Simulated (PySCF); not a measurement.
# C₅H₉ClSe: runs on many settings, part 2 of 2

PySCF 2.14.0. Atoms count from 0. The steps go on from the part before.

## 6. Nuclear shieldings: PBE0/pcSseg-1

What the job is given:

```
{"job": {"kind": "nmr", "xc": "PBE0", "basis": "pcSseg-1", "pop": true, "scf": {"level_shift": 0.3, "aux": "def2-universal-jkfit"}}, "charge": 0, "multiplicity": 1}
C     -1.821778     0.601847     0.424112
C     -0.955311     0.330246    -0.799098
C     -0.036728    -0.873116    -0.572946
Cl     0.895533    -1.175666    -2.086756
C      0.913880    -0.679464     0.559302
C      2.030455     0.279774     0.374427
Se     0.684447    -1.582429     2.062178
H     -2.502767     1.424029     0.222018
H     -1.207537     0.866985     1.282542
H     -2.406270    -0.277952     0.683015
H     -0.355171     1.210780    -1.034706
H     -1.588023     0.117709    -1.662428
H     -0.642106    -1.768057    -0.406288
H      2.435049     0.593840     1.333347
H      2.830910    -0.207429    -0.186539
H      1.717819     1.147847    -0.203590
```

Method: GIAO PBE0/pcSseg-1 NMR shielding, non-relativistic, gas phase.

Output:

```text
final grid: 129208 points
cycle   1  E = -3056.5622159158  dE = -2.168e-01  |g| = 8.499e-01  |ddm| = 3.564e+00
cycle   2  E = -3056.6036890491  dE = -4.147e-02  |g| = 6.870e-01  |ddm| = 1.384e+00
cycle   3  E = -3056.7051587805  dE = -1.015e-01  |g| = 1.487e-01  |ddm| = 4.754e-01
cycle   4  E = -3056.7105197448  dE = -5.361e-03  |g| = 4.078e-02  |ddm| = 1.755e-01
cycle   5  E = -3056.7110216052  dE = -5.019e-04  |g| = 9.889e-03  |ddm| = 7.921e-02
cycle   6  E = -3056.7110539787  dE = -3.237e-05  |g| = 3.354e-03  |ddm| = 2.836e-02
cycle   7  E = -3056.7110618376  dE = -7.859e-06  |g| = 1.598e-03  |ddm| = 1.331e-02
cycle   8  E = -3056.7110644619  dE = -2.624e-06  |g| = 1.033e-03  |ddm| = 6.856e-03
cycle   9  E = -3056.7110656031  dE = -1.141e-06  |g| = 5.366e-04  |ddm| = 4.148e-03
cycle  10  E = -3056.7110660659  dE = -4.628e-07  |g| = 3.337e-04  |ddm| = 2.441e-03
cycle  11  E = -3056.7110662793  dE = -2.134e-07  |g| = 2.344e-04  |ddm| = 1.451e-03
cycle  12  E = -3056.7110663926  dE = -1.133e-07  |g| = 1.766e-04  |ddm| = 9.596e-04
cycle  13  E = -3056.7110664554  dE = -6.272e-08  |g| = 1.181e-04  |ddm| = 6.599e-04
cycle  14  E = -3056.7110664886  dE = -3.328e-08  |g| = 8.767e-05  |ddm| = 4.897e-04
cycle  15  E = -3056.7110665066  dE = -1.794e-08  |g| = 6.911e-05  |ddm| = 3.658e-04
cycle  16  E = -3056.7110665160  dE = -9.460e-09  |g| = 4.787e-05  |ddm| = 2.638e-04
cycle  17  E = -3056.7110665207  dE = -4.702e-09  |g| = 3.123e-05  |ddm| = 1.875e-04
cycle  18  E = -3056.7110665229  dE = -2.169e-09  |g| = 2.147e-05  |ddm| = 1.290e-04
cycle  19  E = -3056.7110665239  dE = -9.913e-10  |g| = 1.529e-05  |ddm| = 8.812e-05
level shift removed, Fock matrix diagonalised once more
converged SCF energy = -3056.7110665239

GIAO shielding tensors (ppm)
atom      isotropic    diamagn.    paramagn.     s11        s22        s33       span
  0 C      171.345     247.398     -76.053    163.340    168.979    181.715     18.375
  1 C      151.822     248.074     -96.252    136.361    147.506    171.599     35.238
  2 C      106.287     245.447    -139.160    100.960    104.470    113.431     12.472
  3 Cl     730.477    1147.440    -416.963    526.375    622.561   1042.495    516.120
  4 C     -115.707     260.748    -376.455   -325.800   -163.881    142.560    468.360
  5 C      146.478     246.176     -99.699    117.005    143.086    179.342     62.337
  6 Se    -825.178    2997.943   -3823.121  -3726.244   -332.271   1582.980   5309.224
  7 H       30.594      28.342       2.252     25.687     27.531     38.564     12.877
  8 H       30.868      30.602       0.266     25.510     31.822     35.272      9.762
  9 H       30.857      29.652       1.205     26.625     28.811     37.134     10.509
 10 H       29.773      31.115      -1.342     25.795     30.067     33.458      7.663
 11 H       29.562      30.342      -0.780     24.613     29.707     34.366      9.753
 12 H       26.563      31.448      -4.885     22.410     25.991     31.288      8.878
 13 H       28.166      28.771      -0.606     24.043     28.720     31.734      7.691
 14 H       28.175      27.530       0.645     23.381     28.326     32.819      9.438
 15 H       28.385      29.595      -1.210     24.579     29.065     31.511      6.932
```

It took 49 s on 1 thread of Arm Neoverse V1, shared host; peak memory 0.95 GiB.

Key values: δ C4 302.6, C2 80.6, C5 40.4, C1 35.1, H12 5.15, H13 3.48 ppm (means over like atoms).

## 7. Comparing the runs: NMR shifts

Isotropic shieldings (ppm) of some atoms, chosen among heavy atoms and hydrogens apart, means over like atoms, with basis size and wall time:

| run | C4 | C2 | C1 | H13 | H7 | Cl3 | Se6 | functions | time |
| --- | --- | --- | --- | --- | --- | --- | --- | --- | --- |
| LC-wPBE/6-311G** in chloroform | -126.5 | 117.5 | 162.7 | 28.69 | 31.28 | 784 | -737 | 214 | 49 s |
| PBE0/pcSseg-1 | -115.7 | 106.3 | 151.8 | 28.24 | 30.77 | 730 | -825 | 195 | 49 s |

## 8. Summary of results

The summary covers parts 1 to 2.

```
                                                                             quantity                                                                                         value
shieldings of C, H (LC-wPBE/6-311G**, chloroform, a mean where the table joins atoms)  C4 -126.5, C2 117.5, C5 154.7, C1 162.7, C0 181.0, H12 26.8, H13 28.7, H11 29.9 ppm and more
                                                lowest singlet (wB97X-D/ANO-RCC-VDZP)                                                                   2.17 eV (572 nm), f = 0.000
                                             brightest single state of those computed                                                                   state 3, 5.41 eV, f = 0.165
                                                                       lowest triplet                                                                                       1.73 eV
                                                surface potential, least and greatest                                                                            -0.90 V and 1.12 V
                                                        range of the shielding of Se6                                                                              -825 to -737 ppm
                                                        property runs in this session                                               5, of which 1 failed and 1 gave unsound results
```

Single values in the summary come from the first run of each kind that ended normally (LC-wPBE/6-311G**; wB97X-D/ANO-RCC-VDZP), which need not be the best level. At LC-wPBE/6-311G**: The largest span, 4937 ppm, is at Se6, where the paramagnetic term is -3736 ppm. The first singlet state (HOMO→LUMO 0.99) lies at 2.17 eV and is dark; of the 25 states computed, the strongest absorption comes from state 3 at 5.41 eV. The lowest triplet lies 0.44 eV below the lowest singlet. By nearest atom (wB97X-D/ANO-RCC-VDZP), the HOMO sits on Se6 83 % and the LUMO on C4 41 %; Se6 39 %. Across the 2 runs the shielding of Se6 moves most, between -825 (PBE0/pcSseg-1) and -737 ppm (LC-wPBE/6-311G** in chloroform). Spin-orbit coupling is left out, which matters for shieldings and couplings at and beside the heavy atoms.
